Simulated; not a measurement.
# Si2Ni: relaxing cell and atoms, part 2 of 4

The task, for Si2Ni: 4 runs in a chain (relaxing cell and atoms).

DFT LDA, scalar-relativistic, plane waves, PAW. The steps go on from the part before.

**3. Relaxing cell and atoms**

It takes the final geometry of step 2: the cell is strained.

input.yaml

```yaml
crystal:
  lattice:
    - [3.802625138, 0.0, 0.0]
    - [-1.901312569, 3.2931699706, 0.0]
    - [0.0, 0.0, 9.2316970982]
  atoms:
    - { symbol: Si, position: [0.6666666667, 0.3333333333, 0.0833279405] }
    - { symbol: Ni, position: [0.0, 0.0, 0.1666666667] }
    - { symbol: Si, position: [0.3333333333, 0.6666666667, 0.2500053928] }
    - { symbol: Si, position: [0.0, 0.0, 0.4166612738] }
    - { symbol: Ni, position: [0.3333333333, 0.6666666667, 0.5] }
    - { symbol: Si, position: [0.6666666667, 0.3333333333, 0.5833387262] }
    - { symbol: Si, position: [0.3333333333, 0.6666666667, 0.7499946072] }
    - { symbol: Ni, position: [0.6666666667, 0.3333333333, 0.8333333333] }
    - { symbol: Si, position: [0.0, 0.0, 0.9166720595] }
scf:
  occupations: { method: methfessel_paxton, width: 0.1 }
output:
  forces: true
  stress: true
  eigenvalues: true
kpoints:
  mp_grid: { grid: [18, 18, 6] }
hamiltonian:
  xc: lda
relax:
  f_tol: 0.005
  adjacent_minimum: "off"
  cell: { stress_tol: 0.03, fix: [a, b, alpha, beta, gamma] }
```

Launch:

```console
> dft run input.yaml --threads 4 --pin off --max-ram 10240MiB --backend cpu --events-out ev --progress --plain --runs-dir out
```

What it wrote:

```text
Warning: RAYON_NUM_THREADS=4 ignored (pool sized by the plan → 4); use --threads N
Engine: dft, x86_64-unknown-linux-gnu
Pseudopotentials: kind: paw
Pseudopotential: Si, paw, valence charge 4, recommended cutoff 420 eV (normal), Si.paw
Pseudopotential: Ni, paw, valence charge 18, recommended cutoff 420 eV (normal), Ni.paw
Functional definition: SPW92
  exchange = slater_x
  correlation = pw_c
Crystal: 9 atoms, lattice volume = 115.606 Å³
Basis set: ecut = 420 eV, 2263 PW (Γ)
Bands: 48, of which v1, the nominal top of the filled ones, is band 39 counted from 1 (38 counted from 0)
Symmetry: 36 space group operations
Space group: R-3m (ITA 166), of the structure as read, at distance tolerance 4.9e-5 Å
k-points: 202 of 1944
Non-local potential: Si, projectors of the file, l = 0: 2, l = 1: 2, l = 2: 2
Non-local potential: Ni, projectors of the file, l = 0: 3, l = 1: 2, l = 2: 3, l = 3: 1
PAW form: soft (Blöchl's): semilocal exchange-correlation on the pseudo side does not see the compensation charge
PAW frozen core: Si, regenerated for the run's functional, and the local potential with it (the file was generated under x = pbe(κ = 0.804, μ = 0.2195149727645171), c = pbe(β = 0.06672455060314922))
PAW frozen core: Ni, regenerated for the run's functional, and the local potential with it (the file was generated under x = pbe(κ = 0.804, μ = 0.2195149727645171), c = pbe(β = 0.06672455060314922))
PAW one-centre angular grid: Si, 110 points (default); XC on 64 Gauss nodes
PAW one-centre angular grid: Ni, 590 points (default); XC on 64 Gauss nodes
Initial density: superposition of atomic densities (neutral atoms: chi_scale 0, normalization atom), corrected by the library's trained network
Initial wavefunctions: pseudopotential atomic-orbital guess
Functional: x = slater, c = lda
SCF iter   1: F=—  HF=-20976.263025 eV  |F-HF|=—  |Δ(HF+E_count)|=         —  Δρ=1.62e-2  dr2=1.54e-1  ethr=1.77e-3  ⟨swp⟩=7.8  Hψ=41947  notcnv=0  defer=5
preconditioner: auto → Kerker (q_TF=auto, 2.555 Å⁻¹)  [metal: Δε(μ)=0.001 eV  Ē_g=7.581 eV  σ=0.100 eV  W_gap=0.01  n_scr=36 (ndim 8)  ℏωp=25.4 eV  f_vac=0.000  D(μ)=2.51/eV (n_scr^D=10)]
SCF iter   2: F=—  HF=-20976.238562 eV  |F-HF|=—  |Δ(HF+E_count)|=   2.45e-2  S|Δr|=    0.00e0  Δρ=4.39e-3  dr2=1.33e-2  ethr=1.97e-4  ⟨swp⟩=2.1  Hψ=14940  notcnv=0  defer=521
SCF iter   3: F=—  HF=-20976.235798 eV  |F-HF|=—  |Δ(HF+E_count)|=   2.76e-3  S|Δr|=    0.00e0  Δρ=1.39e-3  dr2=2.42e-3  ethr=1.71e-5  ⟨swp⟩=1.2  Hψ=10259  notcnv=0  defer=521
SCF iter   4: F=—  HF=-20976.234786 eV  |F-HF|=—  |Δ(HF+E_count)|=   1.01e-3  S|Δr|=    0.00e0  Δρ=3.35e-4  dr2=2.39e-4  ethr=3.10e-6  ⟨swp⟩=2.2  Hψ=13787  notcnv=0  defer=521
SCF iter   5: F=—  HF=-20976.234710 eV  |F-HF|=—  |Δ(HF+E_count)|=   7.52e-5  S|Δr|=    0.00e0  Δρ=1.55e-4  dr2=2.16e-5  ethr=3.06e-7  ⟨swp⟩=2.1  Hψ=14895  notcnv=0  defer=521
SCF iter   6: F=—  HF=-20976.234704 eV  |F-HF|=—  |Δ(HF+E_count)|=   6.18e-6  S|Δr|=    0.00e0  Δρ=1.03e-4  dr2=7.96e-6  ethr=2.77e-8  ⟨swp⟩=2.0  Hψ=14876  notcnv=0  defer=521
SCF iter   7: F=—  HF=-20976.234703 eV  |F-HF|=—  |Δ(HF+E_count)|=   6.86e-7  S|Δr|=    0.00e0  Δρ=1.13e-5  dr2=1.34e-7  ethr=1.02e-8  ⟨swp⟩=2.1  Hψ=11132  notcnv=0  defer=521
SCF iter   8: F=-20976.234703 eV  HF=-20976.234703 eV  |F-HF|=1.82e-8  |Δ(HF+E_count)|=   5.01e-8  S|Δr|=    0.00e0  Δρ=6.05e-6  dr2=3.37e-8  ethr=1.28e-10  ⟨swp⟩=10.3  Hψ=43343  notcnv=0
SCF 1 converged in 8 iterations: F = -20976.234703 eV  dr2 = 3.37e-8
relax step   1: F+E_penalty+E_count = -20976.23470341 eV  Δ(F+E_penalty+E_count) = +0.000e0 eV  max|allowed force component| = 7.319e-2 eV/Å  Δτ_max = 0.0000 Å  P = -1.009 GPa  Ω = 115.606 Å³  fix = [a, b, alpha, beta, gamma]  reactions: a -1.811, b -1.811 GPa  (8 SCF iters, dr2 threshold 1.00e-7 eV, accepted)
Crystal: 9 atoms, lattice volume = 115.632 Å³
Initial density: handed on by an earlier stage of this run
Initial wavefunctions: those handed on with the density
iter 1 solved again at ethr=4.28e-8 eV; its pass at ethr=3.10e-3 eV (dr2=3.33e-5 eV) is discarded
SCF iter   1: F=—  HF=-20976.235543 eV  |F-HF|=—  |Δ(HF+E_count)|=         —  Δρ=2.02e-4  dr2=3.92e-5  ethr=4.28e-8  ⟨swp⟩=2.5  Hψ=43310  notcnv=0
preconditioner: auto → Kerker (q_TF=auto, 2.555 Å⁻¹)  [metal: Δε(μ)=0.016 eV  Ē_g=7.598 eV  σ=0.100 eV  W_gap=0.14  n_scr=36 (ndim 8)  ℏωp=25.4 eV  f_vac=0.000  D(μ)=2.58/eV (n_scr^D=10)]
SCF iter   2: F=—  HF=-20976.235534 eV  |F-HF|=—  |Δ(HF+E_count)|=   8.78e-6  S|Δr|=    0.00e0  Δρ=1.10e-4  dr2=1.44e-5  ethr=4.28e-8  ⟨swp⟩=1.1  Hψ=9764  notcnv=0
SCF iter   3: F=-20976.235528 eV  HF=-20976.235529 eV  |F-HF|=8.06e-7  |Δ(HF+E_count)|=   5.02e-6  S|Δr|=    0.00e0  Δρ=3.10e-5  dr2=7.90e-7  ethr=1.13e-9  ⟨swp⟩=4.6  Hψ=44992  notcnv=0
SCF 2 converged in 3 iterations: F = -20976.235528 eV  dr2 = 7.90e-7
relax step   2: F+E_penalty+E_count = -20976.23552791 eV  Δ(F+E_penalty+E_count) = -8.245e-4 eV  max|allowed force component| = 4.493e-2 eV/Å  Δτ_max = 0.0021 Å  P = -1.050 GPa  Ω = 115.632 Å³  energy of the carried Pulay correction = -1.415e-5 eV  fix = [a, b, alpha, beta, gamma]  reactions: a -1.758, b -1.758 GPa  (3 SCF iters, dr2 threshold 8.80e-7 eV, accepted)
Crystal: 9 atoms, lattice volume = 115.678 Å³
iter 1 solved again at ethr=1.26e-7 eV; its pass at ethr=3.10e-3 eV (dr2=9.83e-5 eV) is discarded
SCF iter   1: F=—  HF=-20976.236049 eV  |F-HF|=—  |Δ(HF+E_count)|=         —  Δρ=3.40e-4  dr2=1.14e-4  ethr=1.26e-7  ⟨swp⟩=2.4  Hψ=43262  notcnv=0
preconditioner: auto → Kerker (q_TF=auto, 2.555 Å⁻¹)  [metal: Δε(μ)=0.017 eV  Ē_g=7.595 eV  σ=0.100 eV  W_gap=0.14  n_scr=36 (ndim 8)  ℏωp=25.4 eV  f_vac=0.000  D(μ)=2.57/eV (n_scr^D=10)]
SCF iter   2: F=—  HF=-20976.236024 eV  |F-HF|=—  |Δ(HF+E_count)|=   2.50e-5  S|Δr|=    0.00e0  Δρ=1.83e-4  dr2=4.10e-5  ethr=1.26e-7  ⟨swp⟩=1.2  Hψ=10039  notcnv=0
SCF iter   3: F=—  HF=-20976.236010 eV  |F-HF|=—  |Δ(HF+E_count)|=   1.39e-5  S|Δr|=    0.00e0  Δρ=7.48e-5  dr2=4.27e-6  ethr=5.26e-8  ⟨swp⟩=2.0  Hψ=14511  notcnv=0
SCF iter   4: F=-20976.236009 eV  HF=-20976.236009 eV  |F-HF|=8.16e-8  |Δ(HF+E_count)|=   1.06e-6  S|Δr|=    0.00e0  Δρ=1.11e-5  dr2=1.37e-7  ethr=4.32e-10  ⟨swp⟩=4.9  Hψ=44146  notcnv=0
SCF 3 converged in 4 iterations: F = -20976.236009 eV  dr2 = 1.37e-7
relax step   3: F+E_penalty+E_count = -20976.23600878 eV  Δ(F+E_penalty+E_count) = -4.809e-4 eV  max|allowed force component| = 1.229e-4 eV/Å  Δτ_max = 0.0034 Å  P = -1.119 GPa  Ω = 115.678 Å³  energy of the carried Pulay correction = -3.868e-5 eV  fix = [a, b, alpha, beta, gamma]  reactions: a -1.677, b -1.677 GPa  (4 SCF iters, dr2 threshold 3.37e-7 eV, accepted)
Initial wavefunctions: pseudopotential atomic-orbital guess (no wavefunctions were taken with the density)
iter 1 solved again at ethr=3.36e-6 eV; its pass at ethr=3.10e-3 eV (dr2=2.62e-3 eV) is discarded
SCF iter   1: F=—  HF=-20976.236050 eV  |F-HF|=—  |Δ(HF+E_count)|=         —  Δρ=1.26e-5  dr2=1.73e-7  ethr=3.36e-6  ⟨swp⟩=2.6  Hψ=61714  notcnv=0
eigensolver tolerance schedule: the retry pair's looser diagonalisation over-reported the residual by 15160.94 of it (diagonalisation noise at an unbounded share of the residual, at the tolerance the schedule requests for it); recorded, not acted on — ethr = c·dr2/N_el stays at c = 1.0e-1
SCF iter   2: F=—  HF=-20976.236050 eV  |F-HF|=—  |Δ(HF+E_count)|=   1.22e-7  S|Δr|=    0.00e0  Δρ=5.93e-6  dr2=4.35e-8  ethr=2.22e-10  ⟨swp⟩=3.2  Hψ=23968  notcnv=0
SCF iter   3: F=—  HF=-20976.236050 eV  |F-HF|=—  |Δ(HF+E_count)|=   7.85e-9  S|Δr|=    0.00e0  Δρ=4.77e-6  dr2=2.10e-8  ethr=5.58e-11  ⟨swp⟩=2.2  Hψ=14448  notcnv=0
SCF iter   4: F=—  HF=-20976.236050 eV  |F-HF|=—  |Δ(HF+E_count)|=   2.90e-9  S|Δr|=    0.00e0  Δρ=8.74e-7  dr2=1.25e-9  ethr=2.69e-11  ⟨swp⟩=2.2  Hψ=11913  notcnv=0
SCF iter   5: F=—  HF=-20976.236050 eV  |F-HF|=—  |Δ(HF+E_count)|=  2.00e-10  S|Δr|=    0.00e0  Δρ=5.12e-7  dr2=2.39e-10  ethr=1.61e-12  ⟨swp⟩=2.3  Hψ=15621  notcnv=0
SCF iter   6: F=-20976.236050 eV  HF=-20976.236050 eV  |F-HF|=1.09e-11  |Δ(HF+E_count)|=  1.46e-11  S|Δr|=    0.00e0  Δρ=1.07e-7  dr2=2.13e-11  ethr=1.00e-12  ⟨swp⟩=4.8  Hψ=39330  notcnv=0
SCF 4 converged in 6 iterations: F = -20976.236050 eV  dr2 = 2.13e-11
relax step   4: F+E_penalty+E_count = -20976.23605029 eV  Δ(F+E_penalty+E_count) = -4.151e-5 eV  max|allowed force component| = 1.807e-4 eV/Å  Δτ_max = 0.0000 Å  P = -1.118 GPa  Ω = 115.678 Å³  fix = [a, b, alpha, beta, gamma]  reactions: a -1.677, b -1.677 GPa  stress off target by 8.01e-4 GPa on what of the cell is left free  SCF on the basis re-selected at this cell (its energy is not comparable with the rows above)  (6 SCF iters)
basis re-selected at this cell: Δ(F+E_penalty+E_count) = -4.151e-5 eV, ΔP = +0.001 GPa vs the last step (what re-selecting the basis moved, of the pressure what is left beyond the Pulay correction that the steps carried, after the strain that the cell walked since its last selection, with what the two solves' SCF thresholds leave and, on support functions, any second-order correction that the steps lacked; it is no measure of the basis error at this ecutwfc). This SCF's stress stands 8.01e-4 GPa from its target on what of the cell is left free (relax.cell.stress_tol is 3.00e-2 GPa) and its largest allowed force component is 1.81e-4 eV/Å (relax.f_tol is 5.00e-3 eV/Å): within both
SCF converged after 6 iterations
Stability not checked: this state was not tested for a lower state beside it, because cold or Methfessel-Paxton smearing, or corrected tetrahedra, fill the levels in a way that the test cannot read (fill_not_monotonic; see scf.lower_state_search)
Free energy (F): -20976.236050 eV
Harris-Foulkes:  -20976.236050 eV  (|F-HF|=1.09e-11)
Internal energy: -20976.235623 eV  (E = F + TS)
E sigma→0 (E₀):  -20976.235943 eV
Entropy (-TS):   -0.000428 eV (-0.048 meV/atom)
Fermi energy:    13.445489 eV
--- Per-component energies (eV) ---
  E_band       = -1018.356790
  E_kinetic    = 1120.451074
  E_local      = -14644.981293  (includes V_loc(G=0)·N_el)
  E_nonlocal   = 2055.507892
  E_hartree    = 6328.708005
  E_xc         = -598.213308
  E_vxc        = -632.033433  (∫ρ·V_xc dr)
  E_paw        = -7594.975926  (= ΣΔE_a)
  E_vpaw       = -1574.718761  (= ΣTr[D̂ρ^β])
  E_aug_tail   = 0.001569  (compensation charges beyond the density's cutoff)
  E_ewald      = -7644.541982
  E_core_change = 1.808346  (= ΣΔE_core)
  E_smearing   = -0.000428  (= −TS)
  E_closure    = 0.000000  (closes the sum)
  Σ components = -20976.236050   (vs F -20976.236050, Δ=0.00e0)
--- Forces (eV/Å), atoms counted from 1 ---
  atom   1  Si     0.00000000     0.00000000    -0.00018071
  atom   2  Ni     0.00000000     0.00000000     0.00000000
  atom   3  Si    -0.00000000    -0.00000000     0.00018071
  atom   4  Si    -0.00000000     0.00000000    -0.00018071
  atom   5  Ni     0.00000000     0.00000000     0.00000000
  atom   6  Si    -0.00000000    -0.00000000     0.00018071
  atom   7  Si    -0.00000000     0.00000000    -0.00018071
  atom   8  Ni     0.00000000     0.00000000     0.00000000
  atom   9  Si     0.00000000    -0.00000000     0.00018071
  max |Σ_I F_I| component: 6.17e-17 eV/Å
--- Stress (GPa, compression-positive) ---
       -1.676858      -0.000000       0.000000
       -0.000000      -1.676858       0.000000
        0.000000       0.000000      -0.000801
  P = ⅓ Tr σ = -1.1182 GPa (-11.182 kbar)
--- Band table (eV; the first three rows and the last of 202) ---
  k-point 0: bands = ["-90.4839", "-90.4839", "-90.4839", "-51.3175", "-51.3175", "-51.3175", "-51.3175", "-51.3174", "-51.3174", "-51.3155", "-51.3155", "-51.3146", "-0.6199", "1.0325", "1.0325", "5.3642", "5.3642", "8.0352", "8.0352", "8.0679", "8.3861", "8.3861", "8.3861", "8.3861", "9.7535", "9.7535", "9.7535", "9.7535", "9.7790", "9.7790", "10.1196", "10.1196", "12.6195", "12.6195", "12.6195", "12.6195", "13.2198", "14.8500", "14.8500", "15.1676", "15.1676", "15.2516", "15.5126", "15.5126", "15.5126", "15.5126", "15.6164", "15.6164"]
  k-point 1: bands = ["-90.4839", "-90.4839", "-90.4839", "-51.3175", "-51.3175", "-51.3175", "-51.3175", "-51.3174", "-51.3174", "-51.3156", "-51.3153", "-51.3146", "-0.5728", "0.5381", "1.6006", "4.5925", "6.1004", "7.9780", "8.0503", "8.0503", "8.3206", "8.3206", "8.4293", "8.4293", "9.7034", "9.7034", "9.7694", "9.7694", "9.7927", "9.8396", "9.8396", "10.6017", "12.2606", "12.2606", "13.0341", "13.0341", "13.1943", "14.5090", "14.6362", "14.8382", "14.8382", "14.9969", "15.3508", "15.3508", "15.7494", "15.7494", "15.9581", "15.9581"]
  k-point 2: bands = ["-90.4839", "-90.4839", "-90.4839", "-51.3176", "-51.3176", "-51.3174", "-51.3174", "-51.3174", "-51.3174", "-51.3157", "-51.3151", "-51.3148", "-0.4318", "0.1263", "2.2188", "3.8392", "6.7581", "7.7173", "8.0940", "8.0940", "8.2408", "8.2408", "8.4514", "8.4514", "9.6047", "9.6944", "9.6944", "9.7443", "9.7443", "9.9293", "9.9293", "11.2474", "12.0045", "12.0045", "12.8262", "13.4740", "13.4740", "14.0282", "14.3776", "14.3788", "14.3788", "15.0756", "15.2578", "15.2578", "16.0540", "16.0540", "16.0984", "16.3581"]
  k-point 201: bands = ["-90.4839", "-90.4839", "-90.4839", "-51.3181", "-51.3181", "-51.3181", "-51.3180", "-51.3180", "-51.3180", "-51.3151", "-51.3151", "-51.3151", "3.6784", "3.6784", "3.6784", "3.9804", "3.9804", "3.9804", "7.1798", "7.1798", "7.1798", "7.3063", "7.3063", "7.3063", "9.1381", "9.1381", "9.1381", "9.6532", "9.6532", "9.6532", "9.8542", "9.8542", "9.8542", "10.3759", "10.3759", "10.3759", "11.0746", "11.0746", "11.0746", "15.1371", "15.1371", "15.1371", "15.6745", "15.6745", "15.6745", "19.0220", "19.0220", "19.0220"]
--- Relaxed structure (3 steps of the walk, 3 accepted, 1 SCFs on fresh bases) ---
  F+E_penalty+E_count = -20976.23605029 eV   max|allowed force component| = 1.807e-4 eV/Å   (the final SCF, on the basis selected at the relaxed cell)
  cell:  # Å, volume = 115.6779 Å³
    - [3.8026251380131018, 7.604982433924136e-98, 1.751644555601678e-82]
    - [-1.9013125690065509, 3.2931699705886532, 3.203208304238581e-82]
    - [4.252496991979367e-82, 1.1434689106238662e-81, 9.237462257779663]
  atoms:
    - { symbol: Si, position: [0.6666666666666665, 0.33333333333333326, 0.0839283173795516] }
    - { symbol: Ni, position: [1.1794213341884755e-34, 2.2743215893491015e-35, 0.16666666666666666] }
    - { symbol: Si, position: [0.33333333333333326, 0.6666666666666665, 0.2494050159537817] }
    - { symbol: Si, position: [5.394000294991703e-20, -8.057596487979671e-34, 0.41726165071288496] }
    - { symbol: Ni, position: [0.33333333333333326, 0.6666666666666665, 0.5] }
    - { symbol: Si, position: [0.6666666666666665, 0.33333333333333326, 0.5827383492871151] }
    - { symbol: Si, position: [0.33333333333333326, 0.6666666666666665, 0.7505949840462183] }
    - { symbol: Ni, position: [0.6666666666666665, 0.33333333333333326, 0.8333333333333334] }
    - { symbol: Si, position: [-5.394000294991692e-20, 8.187557721656762e-34, 0.9160716826204486] }
```

It took 54 s on 4 threads of Intel Xeon Platinum 8175M at 2.50GHz (Skylake/Cascade Lake), shared host; peak memory 1.1 GiB.

Relaxation path:

```
step  E - E(step 1) (eV/cell)  largest force component (eV/Å)  pressure (GPa)  volume (Å³)
   1                   0.0000                          0.0732           -1.01       115.61
   2                  -0.0008                          0.0449           -1.05       115.63
   3                  -0.0013                          0.0001           -1.12       115.68
   4                  -0.0013                          0.0002           -1.12       115.68
```

Step 1 is the start. Step 4 repeats the geometry before it on a plane-wave basis chosen anew for that cell, so its energy need not be comparable with the rows above.

|  | before | after | change |
| --- | --- | --- | --- |
| a (Å) | 3.803 | 3.803 | 0.0 % |
| b (Å) | 3.803 | 3.803 | 0.0 % |
| c (Å) | 9.232 | 9.237 | +0.1 % |
| volume (Å³/atom) | 12.85 | 12.85 | +0.1 % |
| shortest distance (Å) | 2.308 | 2.315 | +0.3 % |
| space group (0.01 Å) | R-3m | R-3m | same |

Forces and stress were held to the start's 36 operations: a distortion of lower symmetry was not tested.

(Part 2 of 4 ends here.)
